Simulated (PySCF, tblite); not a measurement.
# C₃₀H₉₀F₂Si₁₅: electronic excitations, NMR shifts

Wanted: electronic excitations, NMR shifts for C₃₀H₉₀F₂Si₁₅ (`C[Si](C)(F)[Si](C)(C)[Si](C)(C)[Si](C)(C)[Si](C)(C)[Si](C)(C)[Si](C)(C)[Si](C)(C)[Si](C)(C)[Si](C)(C)[Si](C)(C)[Si](C)(C)[Si](C)(C)[Si](C)(C)[Si](C)(C)F`).

Computed with tblite 0.8.0 and PySCF 2.14.0 and routines of our own; the level stands in each step. Atoms count from 0.

## Step 1: The starting structure

137 atoms, charge 0, multiplicity 1; geometry from: force field, distance geometry or constructed start.

## Step 2: Geometry optimisation with GFN2-xTB

The job: settings as JSON, then the geometry in Å.

```
{"job": {"kind": "relax", "xc": "GFN2-xTB", "basis": "xTB"}, "charge": 0, "multiplicity": 1}
C    -12.313500    -0.310000     2.440000
Si   -12.092300     1.151600     1.322700
C    -11.493600     2.646000     2.229900
F    -13.515700     1.498400     0.669200
Si   -10.621400     0.605100    -0.381900
C    -11.108900    -1.048800    -1.060900
C    -10.719300     1.938300    -1.675600
Si    -8.442600     0.525800     0.435900
C     -8.423300    -0.450100     2.009600
C     -7.851400     2.257500     0.675900
Si    -7.069900    -0.561000    -1.111900
C     -7.413800     0.107100    -2.800900
C     -7.389500    -2.378000    -0.981400
Si    -4.812500    -0.137800    -0.604900
C     -4.586500    -0.351800     1.219400
C     -4.437100     1.582700    -1.163900
Si    -3.467400    -1.645600    -1.730700
C     -4.069100    -1.789800    -3.489800
C     -3.554700    -3.292600    -0.879700
Si    -1.222800    -1.003200    -1.868300
C     -0.356200    -2.395900    -2.734500
C     -1.125300     0.549000    -2.884600
Si    -0.235500    -0.616700     0.200300
C     -0.742200    -1.940900     1.390800
C     -0.724200     1.082200     0.747900
Si     2.103300    -0.675200     0.018400
C      2.615600     0.728800    -1.077900
C      2.602000    -2.333400    -0.644000
Si     3.087000    -0.450600     2.105800
C      3.096600    -2.109500     2.944600
C      2.131200     0.774400     3.125400
Si     5.285100     0.363000     2.037900
C      5.867900     0.293300     3.805400
C      5.224600     2.112100     1.445800
Si     6.719800    -0.882800     0.720300
C      6.622500    -2.655400     1.276500
C      6.279300    -0.733400    -1.073400
Si     8.967600    -0.244800     0.934000
C      9.976700    -1.750900     0.479300
C      9.323800     0.285600     2.669800
Si     9.542200     1.446000    -0.531300
C      9.680300     0.753700    -2.246300
C      8.335400     2.841700    -0.450400
Si    11.630000     2.290000     0.062200
C     12.895600     0.956800     0.021100
C     12.039600     3.696400    -1.069100
F     11.544500     2.860100     1.561300
H    -12.683000    -1.177100     1.891100
H    -13.048900    -0.087200     3.225100
H    -11.383900    -0.592700     2.938700
H    -11.322200     3.476800     1.548100
H    -12.233200     2.979200     2.963900
H    -10.568200     2.453300     2.769900
H    -10.509800    -1.315700    -1.937400
H    -12.153800    -1.055200    -1.370400
H    -10.979200    -1.838400    -0.313800
H    -10.436200     2.908600    -1.266900
H    -10.051100     1.736200    -2.516000
H    -11.734700     2.020000    -2.068700
H     -7.407500    -0.591000     2.378600
H     -8.984800     0.068400     2.801300
H     -8.869000    -1.439300     1.878700
H     -6.853600     2.278200     1.133600
H     -7.787700     2.803500    -0.273800
H     -8.509100     2.826500     1.335100
H     -7.307900     1.199800    -2.833100
H     -6.727400    -0.308600    -3.546900
H     -8.425100    -0.135600    -3.119600
H     -7.098000    -2.780100    -0.013500
H     -8.448000    -2.613900    -1.126100
H     -6.831800    -2.936900    -1.745600
H     -4.899000    -1.356200     1.552400
H     -5.161700     0.377200     1.789900
H     -3.539700    -0.223300     1.514500
H     -4.508200     1.675100    -2.262000
H     -5.113800     2.309400    -0.729400
H     -3.426300     1.883400    -0.883400
H     -4.086300    -0.809300    -3.980100
H     -5.077900    -2.209300    -3.534200
H     -3.424000    -2.452300    -4.072800
H     -3.255800    -3.231500     0.167300
H     -2.905100    -4.027500    -1.368200
H     -4.567700    -3.701900    -0.902800
H     -0.253200    -3.277100    -2.089600
H      0.635500    -2.088300    -3.061300
H     -0.900400    -2.705700    -3.631800
H     -0.082400     0.821300    -3.079200
H     -1.617200     0.419900    -3.856600
H     -1.599900     1.399100    -2.383500
H     -1.816500    -1.932900     1.563200
H     -0.459500    -2.930000     1.039600
H     -0.260100    -1.791500     2.364200
H     -0.360100     1.303400     1.750600
H     -0.328600     1.847200     0.073400
H     -1.810000     1.199000     0.779100
H      3.698400     0.757400    -1.220600
H      2.162800     0.636500    -2.071600
H      2.310700     1.694800    -0.665600
H      2.467200    -2.389700    -1.726900
H      3.657200    -2.556600    -0.444700
H      2.022500    -3.144300    -0.194800
H      3.572800    -2.056800     3.928400
H      2.076300    -2.478800     3.099200
H      3.625400    -2.858400     2.353000
H      2.024200     1.730800     2.619300
H      2.624700     0.967700     4.083800
H      1.124800     0.393400     3.355900
H      5.135200     0.750800     4.479000
H      6.806600     0.843700     3.937500
H      6.033300    -0.738200     4.142200
H      4.465900     2.693800     1.978500
H      4.989200     2.181300     0.373600
H      6.173900     2.609200     1.599100
H      6.861100    -2.763100     2.344800
H      7.313400    -3.286500     0.711900
H      5.620200    -3.067000     1.122900
H      6.266300     0.305600    -1.397200
H      7.000600    -1.272600    -1.694100
H      5.295200    -1.160200    -1.281000
H     11.046900    -1.535400     0.519600
H      9.780400    -2.571000     1.164300
H      9.744500    -2.094900    -0.530200
H      8.968500    -0.460500     3.396900
H      8.868300     1.246300     2.901500
H     10.408400     0.388600     2.837400
H      8.714200     0.381000    -2.603500
H      9.988400     1.531600    -2.957100
H     10.399200    -0.064100    -2.304700
H      8.619900     3.656700    -1.117600
H      8.263700     3.252200     0.562200
H      7.325000     2.524100    -0.747900
H     12.922900     0.447500    -0.949800
H     12.709200     0.201300     0.786700
H     13.905100     1.359100     0.200000
H     12.098200     3.370700    -2.109700
H     11.293900     4.485100    -1.006900
H     13.011700     4.135500    -0.805700
```

Launch:

```bash
$ OMP_NUM_THREADS=8 python large_run.py task.json out
```

The driver reads the jobs from task.json and runs them one after another.

What it wrote:

```text
step      E/eV     max force
  0   -3954.45460    2.093
  1   -3955.43996    0.634
  2   -3955.55127    0.295
  3   -3955.62361    0.349
  4   -3955.72078    0.558
  5   -3955.84795    0.695
  6   -3955.97647    0.610
  7   -3956.06276    0.324
  8   -3956.10548    0.190
  9   -3956.12790    0.180
 10   -3956.15100    0.228
 11   -3956.17147    0.222
 12   -3956.18729    0.140
 13   -3956.20363    0.125
 14   -3956.22763    0.188
 15   -3956.26236    0.275
 16   -3956.30239    0.268
 17   -3956.33816    0.285
 18   -3956.36844    0.223
 19   -3956.39809    0.188
 20   -3956.42625    0.236
 21   -3956.44854    0.191
 22   -3956.46733    0.131
 23   -3956.48622    0.138
 24   -3956.50490    0.164
 25   -3956.51968    0.155
 26   -3956.52909    0.159
 27   -3956.53632    0.138
 28   -3956.54483    0.114
 29   -3956.55442    0.126
 30   -3956.56357    0.144
 31   -3956.57191    0.170
 32   -3956.58087    0.164
 33   -3956.59170    0.164
 34   -3956.60469    0.238
 35   -3956.61884    0.231
 36   -3956.63219    0.146
 37   -3956.64308    0.128
 38   -3956.65077    0.126
 39   -3956.65643    0.135
 40   -3956.66167    0.100
 41   -3956.66777    0.124
 42   -3956.67488    0.136
 43   -3956.68258    0.183
 44   -3956.69012    0.155
 45   -3956.69700    0.150
 46   -3956.70319    0.140
 47   -3956.70876    0.127
 48   -3956.71360    0.136
 49   -3956.71835    0.096
 50   -3956.72083    0.075
 51   -3956.72706    0.068
 52   -3956.72893    0.091
 53   -3956.73416    0.106
 54   -3956.73746    0.073
 55   -3956.74118    0.059
 56   -3956.74424    0.060
 57   -3956.74726    0.073
 58   -3956.74960    0.057
 59   -3956.75168    0.047
 60   -3956.75411    0.057
 61   -3956.75752    0.082
 62   -3956.76159    0.084
 63   -3956.76556    0.077
 64   -3956.76905    0.074
 65   -3956.77225    0.068
 66   -3956.77534    0.071
 67   -3956.77818    0.068
 68   -3956.78064    0.054
 69   -3956.78294    0.054
 70   -3956.78535    0.060
 71   -3956.78788    0.081
 72   -3956.79054    0.099
 73   -3956.79354    0.090
 74   -3956.79699    0.092
 75   -3956.80069    0.083
 76   -3956.80429    0.080
 77   -3956.80768    0.109
 78   -3956.81110    0.107
 79   -3956.81479    0.089
 80   -3956.81859    0.095
 81   -3956.82239    0.101
 82   -3956.82638    0.104
 83   -3956.83030    0.104
 84   -3956.83358    0.076
 85   -3956.83600    0.067
 86   -3956.83792    0.080
 87   -3956.83980    0.073
 88   -3956.84171    0.068
 89   -3956.84361    0.064
 90   -3956.84573    0.072
 91   -3956.84843    0.107
 92   -3956.85185    0.116
 93   -3956.85551    0.085
 94   -3956.85869    0.059
 95   -3956.86139    0.066
 96   -3956.86362    0.075
 97   -3956.86640    0.073
 98   -3956.86951    0.088
 99   -3956.87392    0.114
100   -3956.87944    0.125
101   -3956.88527    0.122
102   -3956.88987    0.104
103   -3956.89312    0.105
104   -3956.89577    0.082
105   -3956.89802    0.061
106   -3956.89972    0.059
107   -3956.90081    0.042
108   -3956.90177    0.049
109   -3956.90290    0.050
110   -3956.90428    0.072
111   -3956.90569    0.080
112   -3956.90695    0.067
113   -3956.90806    0.047
114   -3956.90902    0.050
115   -3956.90982    0.040
116   -3956.91049    0.040
117   -3956.91109    0.040
118   -3956.91173    0.043
119   -3956.91243    0.054
120   -3956.91318    0.054
121   -3956.91393    0.048
122   -3956.91464    0.042
123   -3956.91524    0.035
124   -3956.91570    0.029
125   -3956.91605    0.031
126   -3956.91631    0.024
127   -3956.91656    0.023
128   -3956.91683    0.032
129   -3956.91721    0.039
130   -3956.91772    0.047
131   -3956.91835    0.043
132   -3956.91900    0.041
133   -3956.91960    0.028
134   -3956.92011    0.033
135   -3956.92054    0.029
136   -3956.92093    0.033
137   -3956.92134    0.034
138   -3956.92187    0.041
139   -3956.92255    0.054
140   -3956.92329    0.051
141   -3956.92389    0.042
142   -3956.92427    0.031
143   -3956.92456    0.028
144   -3956.92484    0.029
145   -3956.92515    0.039
146   -3956.92549    0.034
147   -3956.92586    0.039
148   -3956.92625    0.038
149   -3956.92668    0.044
150   -3956.92714    0.055
151   -3956.92762    0.044
152   -3956.92805    0.036
153   -3956.92841    0.035
154   -3956.92873    0.037
155   -3956.92903    0.042
156   -3956.92936    0.033
157   -3956.92973    0.028
158   -3956.93011    0.038
159   -3956.93048    0.036
160   -3956.93084    0.030
161   -3956.93121    0.032
162   -3956.93157    0.031
163   -3956.93192    0.029
164   -3956.93220    0.021
165   -3956.93240    0.016
```

Hardware: 8 threads of Arm Neoverse V2, shared host.

Along the way:

```csv
step,energy from step 0 (eV),largest force (eV/Å)
0,0.0000,2.0934
1,-0.9854,0.6349
2,-1.0967,0.2948
3,-1.1690,0.3490
4,-1.2662,0.5579
5,-1.3933,0.6951
6,-1.5219,0.6104
7,-1.6082,0.3234
8,-1.6509,0.1904
21,-1.9939,0.1904
35,-2.1642,0.2315
49,-2.2638,0.0960
63,-2.3110,0.0769
77,-2.3531,0.1089
91,-2.3938,0.1071
105,-2.4434,0.0608
119,-2.4578,0.0540
133,-2.4650,0.0279
147,-2.4713,0.0385
161,-2.4766,0.0323
162,-2.4770,0.0310
163,-2.4773,0.0295
164,-2.4776,0.0212
165,-2.4778,0.0161
```

Distances of close pairs at the start and the end, largest changes first:

```csv
bond,before (Å),after (Å),change (Å)
Si7–C9,1.846,1.920,+0.075
Si13–C15,1.848,1.920,+0.073
Si40–C42,1.847,1.918,+0.072
Si10–C11,1.849,1.920,+0.071
Si10–C12,1.850,1.920,+0.071
Si22–C24,1.851,1.921,+0.070
Si31–C33,1.848,1.918,+0.070
Si22–C23,1.851,1.921,+0.069
```

The final coordinates are the input of the step that follows.

## Step 3: Electronic excitations: TDA PBE0/6-31G*

The job: settings as JSON, then the geometry in Å.

```
{"job": {"kind": "uv", "basis": "6-31G*", "grid": 1, "kgrid": 0, "vcut": 1.5, "nstates": 5, "ntriplets": 0, "tda": true, "delta": [], "pop": true, "xc": "PBE0"}, "charge": 0, "multiplicity": 1}
C    -13.072460    -0.166295     2.740335
Si   -12.711060     1.299946     1.581159
C    -12.141788     2.797847     2.608877
F    -14.192925     1.741288     1.040996
Si   -11.279219     0.790377    -0.208822
C    -11.879505    -0.846888    -1.008423
C    -11.459985     2.135142    -1.564011
Si    -8.974388     0.546034     0.303651
C     -8.868226    -0.339416     2.005008
C     -8.258928     2.299415     0.620972
Si    -7.485351    -0.553588    -1.185478
C     -7.936856     0.022834    -2.960359
C     -7.914248    -2.424966    -1.152286
Si    -5.128860    -0.367066    -0.947498
C     -4.783201    -0.523591     0.934383
C     -4.664486     1.441172    -1.396319
Si    -3.584334    -1.774015    -2.074432
C     -4.216320    -1.963275    -3.883408
C     -3.711333    -3.529802    -1.308355
Si    -1.261780    -1.181030    -2.085560
C     -0.266459    -2.545938    -3.006513
C     -1.067736     0.377587    -3.190005
Si    -0.167189    -0.735595    -0.022900
C     -0.862122    -1.972495     1.271666
C     -0.779553     0.996314     0.538309
Si     2.192053    -0.745350     0.244209
C      2.878020     0.589118    -0.953832
C      2.810293    -2.435926    -0.428242
Si     3.284386    -0.439174     2.330917
C      3.152741    -2.102619     3.282679
C      2.224651     0.784112     3.372418
Si     5.578422     0.256738     2.355136
C      6.213633     0.203424     4.169614
C      5.616089     2.109170     1.860817
Si     7.174192    -0.867503     1.020338
C      7.013513    -2.730972     1.468518
C      6.612935    -0.768129    -0.811394
Si     9.470981    -0.220734     0.955640
C     10.548552    -1.762364     0.542646
C     10.011314     0.308120     2.716335
Si    10.122664     1.497743    -0.547190
C     10.062296     0.814491    -2.338788
C      8.782575     2.869246    -0.486486
Si    12.207063     2.514399    -0.220095
C     13.669074     1.295061    -0.147185
C     12.714408     4.020337    -1.278537
F     12.130848     3.116206     1.302245
H    -13.510658    -0.996165     2.193921
H    -13.769034     0.108979     3.528013
H    -12.166387    -0.530035     3.214156
H    -12.010375     3.675381     1.982337
H    -12.868057     3.052056     3.376584
H    -11.194899     2.603166     3.102735
H    -11.322129    -1.077280    -1.911346
H    -12.930071    -0.796322    -1.279398
H    -11.758392    -1.684811    -0.328459
H    -11.108832     3.099352    -1.209176
H    -10.882694     1.884618    -2.449119
H    -12.494658     2.257951    -1.870995
H     -7.841048    -0.442083     2.340134
H     -9.406691     0.207073     2.773547
H     -9.292718    -1.336826     1.954008
H     -7.246899     2.258391     1.011964
H     -8.230954     2.881875    -0.294254
H     -8.860389     2.849303     1.338220
H     -7.746733     1.083683    -3.086309
H     -7.353096    -0.503846    -3.708503
H     -8.984841    -0.151647    -3.183215
H     -7.669315    -2.865736    -0.191420
H     -8.972443    -2.590617    -1.327190
H     -7.369132    -2.974944    -1.913169
H     -5.019782    -1.521065     1.291016
H     -5.379981     0.177664     1.509473
H     -3.741719    -0.331077     1.170643
H     -4.784159     1.621408    -2.459691
H     -5.292376     2.156551    -0.874863
H     -3.634039     1.668539    -1.141874
H     -4.223293    -1.005230    -4.393910
H     -5.225923    -2.362458    -3.923616
H     -3.581329    -2.632182    -4.456430
H     -3.370112    -3.529013    -0.278685
H     -3.105073    -4.248546    -1.850683
H     -4.732660    -3.897482    -1.311941
H     -0.220744    -3.460496    -2.424182
H      0.754043    -2.234383    -3.208611
H     -0.723326    -2.789488    -3.960919
H     -0.026305     0.671682    -3.278021
H     -1.443378     0.209079    -4.194380
H     -1.609161     1.221583    -2.776822
H     -1.946297    -1.953765     1.314997
H     -0.563589    -2.987992     1.031929
H     -0.494166    -1.753128     2.269233
H     -0.436053     1.241053     1.538061
H     -0.411391     1.768705    -0.129264
H     -1.863147     1.061483     0.543120
H      3.962475     0.609168    -0.966825
H      2.543940     0.420130    -1.972784
H      2.538437     1.577525    -0.661528
H      2.608548    -2.550517    -1.487921
H      3.879058    -2.562850    -0.286866
H      2.319368    -3.256135     0.085366
H      3.547614    -2.025543     4.290808
H      2.119971    -2.427950     3.362871
H      3.701140    -2.889888     2.776746
H      2.161005     1.755150     2.891810
H      2.652662     0.936183     4.358750
H      1.210790     0.420154     3.513258
H      5.563292     0.766365     4.832497
H      7.212422     0.618576     4.264628
H      6.247969    -0.817285     4.537371
H      4.972269     2.704399     2.500272
H      5.277043     2.249251     0.839823
H      6.617173     2.522679     1.932159
H      7.331845    -2.918276     2.489147
H      7.621697    -3.351877     0.818180
H      5.987088    -3.076078     1.379539
H      6.601991     0.258561    -1.162845
H      7.283519    -1.324281    -1.459334
H      5.617189    -1.173172    -0.954147
H     11.608597    -1.525158     0.524089
H     10.404023    -2.549316     1.276516
H     10.289213    -2.171421    -0.428970
H      9.814693    -0.469273     3.448396
H      9.485488     1.201857     3.035386
H     11.072867     0.531677     2.754036
H      9.072748     0.431117    -2.564672
H     10.289997     1.575884    -3.079447
H     10.766549     0.000802    -2.480623
H      8.948670     3.626122    -1.247838
H      8.783866     3.373134     0.474921
H      7.786705     2.465650    -0.642983
H     13.838424     0.814070    -1.105336
H     13.484683     0.513866     0.584639
H     14.590904     1.794837     0.138416
H     12.887850     3.738063    -2.312663
H     11.939018     4.781364    -1.271377
H     13.625513     4.481413    -0.903631
```

With the program's defaults for keys left out, this is: TDA PBE0/6-31G*, vertical, gas phase, core orbitals frozen in the response, virtual orbitals cut by energy.

What it wrote:

```text
start: PBE on a coarse grid of 107135 points
cycle   1  E = -5734.5738493525  dE =  1.518e+00  |g| = 2.436e+00  |ddm| = 1.005e+01
cycle   2  E = -5732.1408133999  dE =  2.433e+00  |g| = 3.860e+00  |ddm| = 6.900e+00
cycle   3  E = -5736.0519330610  dE = -3.911e+00  |g| = 4.630e-01  |ddm| = 4.950e+00
cycle   4  E = -5736.0970414018  dE = -4.511e-02  |g| = 1.320e-01  |ddm| = 7.779e-01
cycle   5  E = -5736.0998829122  dE = -2.842e-03  |g| = 4.688e-02  |ddm| = 1.960e-01
cycle   6  E = -5736.1006403944  dE = -7.575e-04  |g| = 9.280e-03  |ddm| = 9.409e-02
final grid: 433670 points
cycle   7  E = -5736.1783294360  dE = -2.391e-02  |g| = 8.529e-02  |ddm| = 7.951e-01
cycle   8  E = -5736.1776249421  dE =  7.045e-04  |g| = 1.113e-01  |ddm| = 2.159e-01
cycle   9  E = -5736.1800781470  dE = -2.453e-03  |g| = 1.218e-02  |ddm| = 1.217e-01
cycle  10  E = -5736.1801067686  dE = -2.862e-05  |g| = 3.429e-03  |ddm| = 1.802e-02
cycle  11  E = -5736.1801095279  dE = -2.759e-06  |g| = 7.958e-04  |ddm| = 4.828e-03
cycle  12  E = -5736.1801050627  dE =  4.465e-06  |g| = 1.817e-04  |ddm| = 1.312e-03
cycle  13  E = -5736.1801114308  dE = -6.368e-06  |g| = 4.518e-05  |ddm| = 3.549e-04
converged SCF energy = -5736.1801114308

Static polarisability (au): isotropic 768.954, principal 603.694 637.138 1066.031

Singlet excitations
state   eV       nm        f      main configurations
  1   4.5578    272.0   2.46951   H->L 0.65, H-1->L 0.14, H->L+1 0.12
  2   4.8800    254.1   0.52198   H->L+1 0.69, H->L 0.13
  3   4.9413    250.9   0.14716   H-1->L 0.58, H-2->L 0.19, H->L 0.16
  4   5.0986    243.2   0.22917   H-1->L+1 0.56, H->L+2 0.13, H->L+1 0.11
  5   5.1536    240.6   0.19422   H->L+2 0.32, H-1->L+1 0.26, H-1->L+2 0.24
```

Wall time 6 min (8 threads of Arm Neoverse V2, shared host); peak memory 5 GiB.

Frontier orbitals and where they lie:

```csv
orbital,eV,atoms
HOMO−4,-7.06,"Si13 8 %, Si25 8 %, Si22 8 %"
HOMO−3,-7.00,"Si34 11 %, Si40 9 %, Si31 9 %"
HOMO−2,-6.68,"Si34 12 %, Si37 11 %, Si40 8 %"
HOMO−1,-6.51,"Si10 9 %, Si13 9 %, Si7 8 %"
HOMO,-6.32,"Si19 12 %, Si16 10 %, Si25 10 %"
LUMO,-1.03,"Si10 18 %, Si7 17 %, Si13 16 %"
LUMO+1,-0.78,"Si22 20 %, Si25 20 %, Si19 14 %"
LUMO+2,-0.55,"Si37 20 %, Si34 18 %, Si40 15 %"
LUMO+3,0.00,"Si34 18 %, Si37 17 %, Si31 11 %"
```

With each of the 5 states as a Gaussian band of 0.4 eV half-width at 1/e, the curve within the window shown has maxima at 268 nm (ε 120,000) L/(mol cm). Beyond the last state computed it falls off for lack of states. The curve at chosen wavelengths:

(nm, ε (L/mol/cm)): (227, 13224), (230, 18820), (234, 27987), (237, 36002), (241, 47970), (244, 57728), (247, 67956), (251, 81849), (254, 91930), (258, 103896), (261, 110983), (264, 115828), (268, 118124), (271, 116517), (275, 110173), (278, 102750), (281, 93643), (285, 79939), (288, 69265), (292, 55471), (295, 45941), (298, 37382), (302, 27675), (305, 21692), (309, 15330), (312, 11633)

Ground-state properties from the same run:

```csv
property,computed
dipole moment (D),2.65
polarisability (Å³),113.95
HOMO–LUMO gap (eV),5.29
−ε(HOMO) (eV),6.32
```

[end of part 1 of 2]
